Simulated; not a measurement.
# AlIn2Sb2As: from a guess to a relaxed structure

The task: take a trial cell of AlIn2Sb2As to zero force and stress.

Method: DFT PBE, scalar-relativistic, plane waves, PAW.

3 further runs of the same task are left out: 2 that didn't finish, 1 set aside as unsound or not needed.

## (1) The starting structure

It takes space group P6/mmm (No. 191, hexagonal). Conventional cell: a = 5.154 Å, b = 5.154 Å, c = 7.876 Å, α = 90.00°, β = 90.00°, γ = 120.00°. Al (site symmetry 6/mmm) has 2 In at 2.04 Å as nearest neighbours. In (site symmetry 6mm) is surrounded by 1 As at 1.90 Å and 1 Al at 2.04 Å. Sb (site symmetry -6m2) is surrounded by 3 Sb at 2.98 Å and 3 Al at 2.98 Å. Around As (site symmetry 6/mmm) lie 2 In at 1.90 Å.

Structure file:

```cif
data_structure
_symmetry_space_group_name_H-M 'P6/mmm'
_symmetry_Int_Tables_number 191
_cell_length_a 5.1538
_cell_length_b 5.1538
_cell_length_c 7.8763
_cell_angle_alpha 90.000
_cell_angle_beta 90.000
_cell_angle_gamma 120.000
_cell_volume 181.18
loop_
_atom_site_label
_atom_site_type_symbol
_atom_site_symmetry_multiplicity
_atom_site_Wyckoff_symbol
_atom_site_fract_x
_atom_site_fract_y
_atom_site_fract_z
_atom_site_occupancy
Al1 Al 1 b 0.00000 0.00000 0.50000 1
In1 In 2 e 0.00000 0.00000 0.75858 1
Sb1 Sb 2 d 0.33333 0.66667 0.50000 1
As1 As 1 a 0.00000 0.00000 0.00000 1
```

The cell is invented: random cell by space group and Wyckoff sites (P6/mmm, No. 191). The dimensions are guesses.

## (2) Probe: one point on a coarse mesh

Input file input.yaml:

```yaml
crystal:
  lattice:
    - [5.15377179, 0.0, 0.0]
    - [-2.5768859, 4.4632973, 0.0]
    - [0.0, 0.0, 7.87631943]
  atoms:
    - { symbol: Al, position: [0.0, 0.0, 0.5] }
    - { symbol: In, position: [0.0, 0.0, 0.75858363] }
    - { symbol: In, position: [0.0, 0.0, 0.24141637] }
    - { symbol: Sb, position: [0.33333333, 0.66666667, 0.5] }
    - { symbol: Sb, position: [0.66666667, 0.33333333, 0.5] }
    - { symbol: As, position: [0.0, 0.0, 0.0] }
basis:
  ecutwfc: 420
kpoints:
  mp_grid: { grid: [6, 6, 2] }
hamiltonian:
  xc: pbe
scf:
  occupations: { method: gaussian, width: 0.1 }
  lower_state_search: "off"
output:
  forces: true
  stress: true
  eigenvalues: true
```

On the command line:

```sh
$ dft run input.yaml --threads 1 --pin off --max-ram 2560MiB --backend cpu --events-out ev --progress --plain --runs-dir out
```

Standard output, shortened:

```text
[...]
SCF converged after 7 iterations
Free energy (F): -29543.329988 eV
[...]
E sigma→0 (E₀):  -29543.323257 eV
Entropy (-TS):   -0.013462 eV (-2.244 meV/atom)
Fermi energy:    7.192464 eV
[...]
--- Forces (eV/Å), atoms counted from 1 ---
  atom   1  Al     0.00000000     0.00000000     0.00000000
  atom   2  In     0.00000000     0.00000000    -8.49738562
  atom   3  In     0.00000000     0.00000000     8.49738562
  atom   4  Sb     0.00000000     0.00000000     0.00000000
  atom   5  Sb    -0.00000000     0.00000000     0.00000000
  atom   6  As     0.00000000     0.00000000     0.00000000
[...]
--- Stress (GPa, compression-positive) ---
        4.934879      -0.000000       0.000000
       -0.000000       4.934879       0.000000
        0.000000       0.000000     100.678338
  P = ⅓ Tr σ = 36.8494 GPa (368.494 kbar)
--- Band table (eV; the first three rows and the last of 14) ---
[...]
```

Run time: 5.6 s. Hardware: 1 thread of Arm Neoverse V2, shared host; peak memory 0.47 GiB.

From the probe: pressure 36.8 GPa, largest force 8.50 eV/Å, gap on this mesh none (metal). A cheap, loose relaxation comes first.

## (3) Coarse relaxation

input.yaml, as its differences from that of step 2:

```diff
@@ -25 +25,6 @@
   eigenvalues: true
+relax:
+  adjacent_minimum: "off"
+  f_tol: 0.04
+  max_steps: 70
+  cell: { stress_tol: 0.4 }
```

On the command line:

```sh
$ dft run input.yaml --threads 1 --pin off --max-ram 2560MiB --backend cpu --events-out ev --progress --plain --runs-dir out
```

Standard output:

```text
Warning: RAYON_NUM_THREADS=1 ignored (pool sized by the plan → 1); use --threads N
Engine: dft, aarch64-unknown-linux-gnu
Pseudopotentials: kind: paw
Pseudopotential: Al, paw, valence charge 3, recommended cutoff 420 eV (normal), Al.paw
Pseudopotential: In, paw, valence charge 13, recommended cutoff 420 eV (normal), In.paw
Pseudopotential: Sb, paw, valence charge 15, recommended cutoff 420 eV (normal), Sb.paw
Pseudopotential: As, paw, valence charge 15, recommended cutoff 420 eV (normal), As.paw
Functional definition: PBE
  parameter kappa = 0.804
  parameter beta = 0.06672455060314922
  exchange = pbe_x(kappa = kappa, mu = beta*pi^2/3)
  correlation = pbe_c(beta = beta)
Crystal: 6 atoms, lattice volume = 181.178 Å³
Basis set: ecut = 420 eV, 3561 PW (Γ), exchange–correlation on 72×72×108 points (8 copies of the dense FFT grid, shifted against one another)
Bands: 45, of which v1, the nominal top of the filled ones, is band 37 counted from 1 (36 counted from 0)
Symmetry: 24 space group operations
Space group: P6/mmm (ITA 191), of the structure as read, at distance tolerance 5.7e-5 Å
k-points: 14 of 72
Non-local potential: Al, projectors of the file, l = 0: 2, l = 1: 2, l = 2: 1
Non-local potential: In, projectors of the file, l = 0: 2, l = 1: 2, l = 2: 2, l = 3: 2
Non-local potential: Sb, projectors of the file, l = 0: 2, l = 1: 2, l = 2: 2, l = 3: 2
Non-local potential: As, projectors of the file, l = 0: 2, l = 1: 2, l = 2: 3, l = 3: 1
PAW form: soft (Blöchl's): semilocal exchange-correlation on the pseudo side does not see the compensation charge
PAW one-centre angular grid: Al, 110 points (default); XC on 64 Gauss nodes
PAW one-centre angular grid: In, 590 points (default); XC on 64 Gauss nodes
PAW one-centre angular grid: Sb, 590 points (default); XC on 64 Gauss nodes
PAW one-centre angular grid: As, 590 points (default); XC on 64 Gauss nodes
Initial density: superposition of atomic densities (neutral atoms: chi_scale 0, normalization atom), corrected by the library's trained network
Initial wavefunctions: pseudopotential atomic-orbital guess
Functional: x = pbe(κ = 0.804, μ = 0.2195149727645171), c = pbe(β = 0.06672455060314922)
SCF iter   1: F=—  HF=-29543.375537 eV  |F-HF|=—  |Δ(HF+E_count)|=         —  Δρ=5.54e-3  dr2=2.02e-1  ethr=1.77e-3  ⟨swp⟩=8.5  Hψ=2808  notcnv=0
preconditioner: auto → LDOS  [metal: Δε(μ)=0.075 eV  Ē_g=13.007 eV  σ=0.100 eV  W_gap=0.37  n_scr=34 (ndim 8)  ℏωp=18.3 eV  f_vac=0.194  D(μ)=2.73/eV (n_scr^D=22)  β→1.0]
SCF iter   2: F=—  HF=-29543.354993 eV  |F-HF|=—  |Δ(HF+E_count)|=   2.05e-2  Δρ=4.05e-3  dr2=1.05e-1  ethr=2.73e-4  ⟨swp⟩=3.1  Hψ=1190  notcnv=0  defer=29
SCF iter   3: F=—  HF=-29543.330889 eV  |F-HF|=—  |Δ(HF+E_count)|=   2.41e-2  Δρ=8.27e-4  dr2=4.08e-3  ethr=1.42e-4  ⟨swp⟩=2.6  Hψ=1199  notcnv=0  defer=29
SCF iter   4: F=—  HF=-29543.329927 eV  |F-HF|=—  |Δ(HF+E_count)|=   9.62e-4  Δρ=1.99e-4  dr2=8.40e-5  ethr=5.51e-6  ⟨swp⟩=2.0  Hψ=1201  notcnv=0  defer=29
SCF iter   5: F=—  HF=-29543.329985 eV  |F-HF|=—  |Δ(HF+E_count)|=   5.80e-5  Δρ=6.19e-5  dr2=7.37e-6  ethr=1.14e-7  ⟨swp⟩=2.0  Hψ=927  notcnv=0  defer=29
SCF iter   6: F=—  HF=-29543.329987 eV  |F-HF|=—  |Δ(HF+E_count)|=   2.39e-6  Δρ=1.88e-5  dr2=5.30e-7  ethr=9.97e-9  ⟨swp⟩=2.0  Hψ=935  notcnv=0  defer=29
SCF iter   7: F=-29543.329988 eV  HF=-29543.329988 eV  |F-HF|=4.47e-8  |Δ(HF+E_count)|=   4.62e-7  Δρ=4.81e-6  dr2=5.24e-8  ethr=1.35e-10  ⟨swp⟩=14.3  Hψ=3537  notcnv=0
SCF 1 converged in 7 iterations: F = -29543.329988 eV  dr2 = 5.24e-8
relax step   1: F+E_penalty+E_count = -29543.32998768 eV  Δ(F+E_penalty+E_count) = +0.000e0 eV  max|allowed force component| = 8.497e0 eV/Å  Δτ_max = 0.0000 Å  P = +36.849 GPa  Ω = 181.178 Å³  (7 SCF iters, dr2 threshold 1.00e-7 eV, accepted)
Crystal: 6 atoms, lattice volume = 191.148 Å³
Basis set: ecut = 420 eV, 3729 PW (Γ), exchange–correlation on 72×72×108 points (8 copies of the dense FFT grid, shifted against one another)
Initial density: handed on by an earlier stage of this run
Initial wavefunctions: those handed on with the density
iter 1 solved again at ethr=1.33e-4 eV; its pass at ethr=3.10e-3 eV (dr2=9.85e-2 eV) is discarded
SCF iter   1: F=—  HF=-29548.298018 eV  |F-HF|=—  |Δ(HF+E_count)|=         —  Δρ=7.04e-3  dr2=9.91e-2  ethr=1.33e-4  ⟨swp⟩=1.2  Hψ=3502  notcnv=0
preconditioner: auto → LDOS  [insulator: Δε(μ)=0.167 eV  Ē_g=12.600 eV  σ=0.100 eV  W_gap=0.55  n_scr=36 (ndim 8)  ℏωp=17.8 eV  f_vac=0.215  D(μ)=1.93/eV (n_scr^D=2)  ε∞_Penn≈3.0  β→1.0]
SCF iter   2: F=—  HF=-29548.303257 eV  |F-HF|=—  |Δ(HF+E_count)|=   5.24e-3  Δρ=4.52e-3  dr2=1.09e-1  ethr=1.33e-4  ⟨swp⟩=3.0  Hψ=1410  notcnv=0
SCF iter   3: F=—  HF=-29548.269943 eV  |F-HF|=—  |Δ(HF+E_count)|=   3.33e-2  Δρ=1.48e-3  dr2=1.68e-2  ethr=1.33e-4  ⟨swp⟩=2.6  Hψ=1343  notcnv=0  defer=15
SCF iter   4: F=—  HF=-29548.266572 eV  |F-HF|=—  |Δ(HF+E_count)|=   3.37e-3  Δρ=3.00e-4  dr2=2.34e-4  ethr=2.26e-5  ⟨swp⟩=1.9  Hψ=769  notcnv=0  defer=15
SCF iter   5: F=—  HF=-29548.266825 eV  |F-HF|=—  |Δ(HF+E_count)|=   2.53e-4  Δρ=7.74e-5  dr2=1.15e-5  ethr=3.17e-7  ⟨swp⟩=2.1  Hψ=1124  notcnv=0  defer=15
SCF iter   6: F=—  HF=-29548.266833 eV  |F-HF|=—  |Δ(HF+E_count)|=   8.03e-6  Δρ=2.01e-5  dr2=1.02e-6  ethr=1.55e-8  ⟨swp⟩=2.0  Hψ=1127  notcnv=0  defer=15
SCF iter   7: F=-29548.266834 eV  HF=-29548.266834 eV  |F-HF|=1.31e-7  |Δ(HF+E_count)|=   1.00e-6  Δρ=8.20e-6  dr2=1.39e-7  ethr=8.11e-10  ⟨swp⟩=10.5  Hψ=2895  notcnv=0
SCF 2 converged in 7 iterations: F = -29548.266834 eV  dr2 = 1.39e-7
relax step   2: F+E_penalty+E_count = -29548.26683445 eV  Δ(F+E_penalty+E_count) = -4.937e0 eV  max|allowed force component| = 5.734e-1 eV/Å  Δτ_max = 0.0706 Å  P = +23.127 GPa  Ω = 191.148 Å³  energy of the carried Pulay correction = -3.606e-3 eV  (7 SCF iters, dr2 threshold 6.00e-7 eV, accepted)
Crystal: 6 atoms, lattice volume = 202.171 Å³
Basis set: ecut = 420 eV, 3971 PW (Γ), exchange–correlation on 72×72×108 points (8 copies of the dense FFT grid, shifted against one another)
iter 1 solved again at ethr=1.24e-4 eV; its pass at ethr=3.10e-3 eV (dr2=9.21e-2 eV) is discarded
SCF iter   1: F=—  HF=-29551.076359 eV  |F-HF|=—  |Δ(HF+E_count)|=         —  Δρ=4.96e-3  dr2=9.34e-2  ethr=1.24e-4  ⟨swp⟩=1.7  Hψ=3605  notcnv=0
preconditioner: auto → LDOS  [insulator: Δε(μ)=0.170 eV  Ē_g=12.300 eV  σ=0.100 eV  W_gap=0.55  n_scr=36 (ndim 8)  ℏωp=17.3 eV  f_vac=0.220  D(μ)=1.93/eV (n_scr^D=2)  ε∞_Penn≈3.0  β→1.0]
SCF iter   2: F=—  HF=-29551.060367 eV  |F-HF|=—  |Δ(HF+E_count)|=   1.60e-2  Δρ=3.31e-3  dr2=5.10e-2  ethr=1.24e-4  ⟨swp⟩=2.9  Hψ=1118  notcnv=0
SCF iter   3: F=—  HF=-29551.043529 eV  |F-HF|=—  |Δ(HF+E_count)|=   1.68e-2  Δρ=8.13e-4  dr2=1.84e-3  ethr=6.89e-5  ⟨swp⟩=2.0  Hψ=1304  notcnv=0  defer=9
SCF iter   4: F=—  HF=-29551.042841 eV  |F-HF|=—  |Δ(HF+E_count)|=   6.87e-4  Δρ=1.13e-4  dr2=3.08e-5  ethr=2.48e-6  ⟨swp⟩=2.0  Hψ=1138  notcnv=0  defer=9
SCF iter   5: F=—  HF=-29551.043102 eV  |F-HF|=—  |Δ(HF+E_count)|=   2.61e-4  Δρ=3.06e-5  dr2=2.43e-6  ethr=4.17e-8  ⟨swp⟩=2.0  Hψ=914  notcnv=0  defer=9
SCF iter   6: F=-29551.043104 eV  HF=-29551.043104 eV  |F-HF|=8.32e-9  |Δ(HF+E_count)|=   1.33e-6  Δρ=1.29e-5  dr2=3.01e-7  ethr=8.11e-10  ⟨swp⟩=9.8  Hψ=3174  notcnv=0
SCF 3 converged in 6 iterations: F = -29551.043104 eV  dr2 = 3.01e-7
relax step   3: F+E_penalty+E_count = -29551.04310353 eV  Δ(F+E_penalty+E_count) = -2.776e0 eV  max|allowed force component| = 5.514e-1 eV/Å  Δτ_max = 0.0304 Å  P = +14.859 GPa  Ω = 202.171 Å³  energy of the carried Pulay correction = -7.375e-3 eV  (6 SCF iters, dr2 threshold 6.00e-7 eV, accepted)
[... from here on, the SCF cycles and remarks between the steps are left out ...]
relax step   4: F+E_penalty+E_count = -29552.77185292 eV  Δ(F+E_penalty+E_count) = -1.729e0 eV  max|allowed force component| = 2.112e-1 eV/Å  Δτ_max = 0.0098 Å  P = +8.818 GPa  Ω = 213.774 Å³  energy of the carried Pulay correction = -1.112e-2 eV  (6 SCF iters, dr2 threshold 6.00e-7 eV, accepted)
relax step   5: F+E_penalty+E_count = -29553.78218106 eV  Δ(F+E_penalty+E_count) = -1.010e0 eV  max|allowed force component| = 1.607e-1 eV/Å  Δτ_max = 0.0106 Å  P = +4.805 GPa  Ω = 224.771 Å³  energy of the carried Pulay correction = -1.447e-2 eV  (7 SCF iters, dr2 threshold 6.00e-7 eV, accepted)
relax step   6: F+E_penalty+E_count = -29554.27752499 eV  Δ(F+E_penalty+E_count) = -4.953e-1 eV  max|allowed force component| = 1.084e-1 eV/Å  Δτ_max = 0.0088 Å  P = +1.840 GPa  Ω = 235.583 Å³  energy of the carried Pulay correction = -1.759e-2 eV  (7 SCF iters, dr2 threshold 6.00e-7 eV, accepted)
relax step   7: F+E_penalty+E_count = -29554.35684251 eV  Δ(F+E_penalty+E_count) = -7.932e-2 eV  max|allowed force component| = 2.288e-2 eV/Å  Δτ_max = 0.0036 Å  P = -0.020 GPa  Ω = 243.314 Å³  energy of the carried Pulay correction = -1.973e-2 eV  (7 SCF iters, dr2 threshold 6.00e-7 eV, accepted)
relax step   8: F+E_penalty+E_count = -29554.66046183 eV  Δ(F+E_penalty+E_count) = -3.036e-1 eV  max|allowed force component| = 4.618e-2 eV/Å  Δτ_max = 0.0000 Å  P = +1.696 GPa  Ω = 243.314 Å³  stress off target by 4.39e0 GPa  SCF on the basis re-selected at this cell (its energy is not comparable with the rows above)  (7 SCF iters)
relax step   9: F+E_penalty+E_count = -29554.76166843 eV  Δ(F+E_penalty+E_count) = -1.012e-1 eV  max|allowed force component| = 1.877e-2 eV/Å  Δτ_max = 0.0043 Å  P = +0.684 GPa  Ω = 250.236 Å³  energy of the carried Pulay correction = -1.184e-3 eV  (6 SCF iters, dr2 threshold 6.00e-7 eV, accepted)
relax step  10: F+E_penalty+E_count = -29554.78957488 eV  Δ(F+E_penalty+E_count) = -2.791e-2 eV  max|allowed force component| = 2.298e-2 eV/Å  Δτ_max = 0.0125 Å  P = -0.083 GPa  Ω = 256.741 Å³  energy of the carried Pulay correction = -2.437e-3 eV  (6 SCF iters, dr2 threshold 6.00e-7 eV, accepted)
iter 1 solved again at ethr=4.78e-7 eV; its pass at ethr=3.10e-3 eV (dr2=3.54e-4 eV) is discarded
SCF iter   1: F=—  HF=-29554.791518 eV  |F-HF|=—  |Δ(HF+E_count)|=         —  Δρ=5.83e-5  dr2=1.62e-6  ethr=4.78e-7  ⟨swp⟩=3.1  Hψ=4085  notcnv=0
preconditioner: auto → LDOS  [metal: Δε(μ)=0.012 eV  Ē_g=11.120 eV  σ=0.100 eV  W_gap=0.07  n_scr=36 (ndim 8)  ℏωp=15.4 eV  f_vac=0.243  D(μ)=5.73/eV (n_scr^D=36)  β→1.0]
SCF iter   2: F=—  HF=-29554.791587 eV  |F-HF|=—  |Δ(HF+E_count)|=   6.88e-5  Δρ=1.66e-5  dr2=6.24e-7  ethr=2.19e-9  ⟨swp⟩=2.1  Hψ=1154  notcnv=0
SCF iter   3: F=—  HF=-29554.791587 eV  |F-HF|=—  |Δ(HF+E_count)|=   2.26e-7  Δρ=5.84e-6  dr2=1.12e-7  ethr=8.43e-10  ⟨swp⟩=2.0  Hψ=1132  notcnv=0
SCF iter   4: F=—  HF=-29554.791587 eV  |F-HF|=—  |Δ(HF+E_count)|=   1.01e-8  Δρ=1.65e-6  dr2=1.01e-8  ethr=1.51e-10  ⟨swp⟩=2.0  Hψ=921  notcnv=0
SCF iter   5: F=—  HF=-29554.791587 eV  |F-HF|=—  |Δ(HF+E_count)|=   1.01e-9  Δρ=6.97e-7  dr2=4.60e-9  ethr=5.19e-12  ⟨swp⟩=7.3  Hψ=2453  notcnv=0
SCF iter   6: F=-29554.791587 eV  HF=-29554.791587 eV  |F-HF|=1.86e-10  |Δ(HF+E_count)|=  1.71e-10  Δρ=2.08e-7  dr2=2.47e-10  ethr=5.19e-12  ⟨swp⟩=4.0  Hψ=1884  notcnv=0
SCF 11 converged in 6 iterations: F = -29554.791587 eV  dr2 = 2.47e-10
relax step  11: F+E_penalty+E_count = -29554.79158682 eV  Δ(F+E_penalty+E_count) = -2.012e-3 eV  max|allowed force component| = 2.297e-2 eV/Å  Δτ_max = 0.0000 Å  P = -0.092 GPa  Ω = 256.741 Å³  stress off target by 2.05e-1 GPa  SCF on the basis re-selected at this cell (its energy is not comparable with the rows above)  (6 SCF iters)
basis re-selected at this cell: Δ(F+E_penalty+E_count) = -2.012e-3 eV, ΔP = -0.009 GPa vs the last step (what re-selecting the basis moved, of the pressure what is left beyond the Pulay correction that the steps carried, after the strain that the cell walked since its last selection, with what the two solves' SCF thresholds leave and, on support functions, any second-order correction that the steps lacked; it is no measure of the basis error at this ecutwfc). This SCF's stress stands 2.05e-1 GPa from its target on what of the cell is left free (relax.cell.stress_tol is 4.00e-1 GPa) and its largest allowed force component is 2.30e-2 eV/Å (relax.f_tol is 4.00e-2 eV/Å): within both
SCF converged after 6 iterations
Free energy (F): -29554.791587 eV
Harris-Foulkes:  -29554.791587 eV  (|F-HF|=1.86e-10)
Internal energy: -29554.762950 eV  (E = F + TS)
E sigma→0 (E₀):  -29554.777269 eV
Entropy (-TS):   -0.028637 eV (-4.773 meV/atom)
Fermi energy:    3.689421 eV
--- Per-component energies (eV) ---
  E_band       = -1043.457856
  E_kinetic    = 1014.470829
  E_local      = -10687.797870  (includes V_loc(G=0)·N_el)
  E_nonlocal   = 794.933226
  E_hartree    = 4840.713566
  E_xc         = -822.691130
  E_vxc        = -493.225188  (∫ρ·V_xc dr)
  E_paw        = -19754.305823  (= ΣΔE_a)
  E_vpaw       = -1353.266371  (= ΣTr[D̂ρ^β])
  E_aug_tail   = 0.000054  (compensation charges beyond the density's cutoff)
  E_ewald      = -4940.085802
  E_smearing   = -0.028637  (= −TS)
  E_closure    = 0.000000  (closes the sum)
  Σ components = -29554.791587   (vs F -29554.791587, Δ=0.00e0)
--- Forces (eV/Å), atoms counted from 1 ---
  atom   1  Al     0.00000000     0.00000000     0.00000000
  atom   2  In     0.00000000    -0.00000000    -0.02296697
  atom   3  In     0.00000000    -0.00000000     0.02296697
  atom   4  Sb    -0.00000000    -0.00000000     0.00000000
  atom   5  Sb     0.00000000     0.00000000     0.00000000
  atom   6  As     0.00000000     0.00000000     0.00000000
  max |Σ_I F_I| component: 2.31e-17 eV/Å
--- Stress (GPa, compression-positive) ---
       -0.035458       0.000000       0.000000
        0.000000      -0.035458       0.000000
        0.000000       0.000000      -0.205156
  P = ⅓ Tr σ = -0.0920 GPa (-0.920 kbar)
--- Band table (eV; the first three rows and the last of 14) ---
  k-point 0: bands = ["-30.9782", "-30.9225", "-30.9225", "-30.8204", "-30.8204", "-25.3122", "-25.3122", "-25.2576", "-25.2543", "-25.2543", "-25.2439", "-25.2439", "-25.2069", "-25.2069", "-25.1810", "-11.0003", "-10.9294", "-10.8072", "-10.8072", "-10.8070", "-10.8070", "-10.7813", "-10.7813", "-10.7752", "-10.7752", "-7.5280", "-5.9089", "-2.7184", "-2.0510", "-0.7612", "0.6361", "0.6361", "0.6372", "1.8287", "1.8287", "2.4689", "3.8008", "3.8076", "3.8076", "5.0575", "5.8718", "5.8718", "7.7667", "7.8859", "8.0116"]
  k-point 1: bands = ["-30.9782", "-30.9225", "-30.9225", "-30.8204", "-30.8204", "-25.3122", "-25.3122", "-25.2576", "-25.2543", "-25.2543", "-25.2439", "-25.2439", "-25.2069", "-25.2069", "-25.1810", "-10.9909", "-10.9391", "-10.8072", "-10.8072", "-10.8071", "-10.8071", "-10.7803", "-10.7803", "-10.7761", "-10.7761", "-7.5276", "-5.9157", "-2.7184", "-1.7034", "-1.2661", "0.5834", "0.6362", "0.6362", "1.8447", "1.8447", "2.7430", "3.6910", "3.6910", "4.5740", "5.0570", "5.5996", "6.7043", "6.7043", "6.8852", "6.8852"]
  k-point 2: bands = ["-30.9782", "-30.9225", "-30.9225", "-30.8204", "-30.8204", "-25.3214", "-25.3178", "-25.2709", "-25.2447", "-25.2447", "-25.2421", "-25.2336", "-25.2088", "-25.2062", "-25.1826", "-10.9998", "-10.9291", "-10.8073", "-10.8070", "-10.8066", "-10.8063", "-10.7821", "-10.7814", "-10.7756", "-10.7753", "-7.3481", "-5.8958", "-3.3463", "-1.9590", "-1.1889", "0.0701", "0.7285", "0.8577", "2.2098", "2.7450", "3.3463", "3.4625", "3.7800", "3.8437", "4.5927", "5.6885", "5.9449", "7.1614", "7.8497", "8.1145"]
  k-point 13: bands = ["-30.9782", "-30.9225", "-30.9225", "-30.8204", "-30.8204", "-25.3554", "-25.3028", "-25.3028", "-25.2481", "-25.2255", "-25.2255", "-25.2098", "-25.2028", "-25.1992", "-25.1992", "-10.9897", "-10.9369", "-10.8058", "-10.8058", "-10.8057", "-10.8057", "-10.7814", "-10.7814", "-10.7781", "-10.7781", "-5.8529", "-5.7347", "-5.7347", "-3.2999", "-0.8699", "-0.4155", "2.0802", "2.0802", "2.5406", "2.7228", "2.7228", "3.4253", "3.4253", "5.2766", "5.2766", "5.3821", "5.4140", "7.2383", "7.2383", "8.2088"]
--- Relaxed structure (9 steps of the walk, 9 accepted, 2 SCFs on fresh bases) ---
  F+E_penalty+E_count = -29554.79158682 eV   max|allowed force component| = 2.297e-2 eV/Å   (the final SCF, on the basis selected at the relaxed cell)
  cell:  # Å, volume = 256.7413 Å³
    - [5.319854794626773, 2.9797782139146222e-9, 0.0]
    - [-2.65992739989395, 4.607129395101343, 0.0]
    - [0.0, 0.0, 10.475276113940971]
  atoms:
    - { symbol: Al, position: [-4.5022953389291875e-35, 8.502723362272329e-36, 0.5] }
    - { symbol: In, position: [4.038760990544285e-35, -1.9589974930257414e-35, 0.7597831685845788] }
    - { symbol: In, position: [-2.0044006539914655e-34, 6.474430533384346e-35, 0.24021683141542113] }
    - { symbol: Sb, position: [0.33333333333333326, 0.6666666666666666, 0.5] }
    - { symbol: Sb, position: [0.6666666666666666, 0.33333333333333337, 0.5] }
    - { symbol: As, position: [-2.9116166542988514e-35, -9.942942327567744e-35, 0.0] }
```

Run time: 80 s. Hardware: 1 thread of Arm Neoverse V2, shared host; peak memory 0.56 GiB.

The steps of the relaxation:

```csv
step,energy from step 1 (eV/cell),largest force component (eV/Å),pressure (GPa),volume (Å³)
1,0.0000,8.4974,36.85,181.18
2,-4.9368,0.5734,23.13,191.15
3,-7.7131,0.5514,14.86,202.17
4,-9.4419,0.2112,8.82,213.77
5,-10.4522,0.1607,4.80,224.77
6,-10.9475,0.1084,1.84,235.58
7,-11.0269,0.0229,-0.02,243.31
8,-11.3305,0.0462,1.70,243.31
9,-11.4317,0.0188,0.68,250.24
10,-11.4596,0.0230,-0.08,256.74
11,-11.4616,0.0230,-0.09,256.74
```

Step 1 is the start. Steps 8, 11 each repeat the geometry before them on a plane-wave basis chosen anew, so the energy can jump there without any move.

|  | before | after | change |
| --- | --- | --- | --- |
| a (Å) | 5.154 | 5.320 | +3.2 % |
| b (Å) | 5.154 | 5.320 | +3.2 % |
| c (Å) | 7.876 | 10.475 | +33.0 % |
| volume (Å³/atom) | 30.20 | 42.79 | +41.7 % |
| shortest distance (Å) | 1.901 | 2.516 | +32.3 % |
| space group (0.01 Å) | P6/mmm | P6/mmm | same |

Forces and stress were held to the start's 24 operations: a distortion of lower symmetry was not tested.

(Continued in part 2 of 2.)
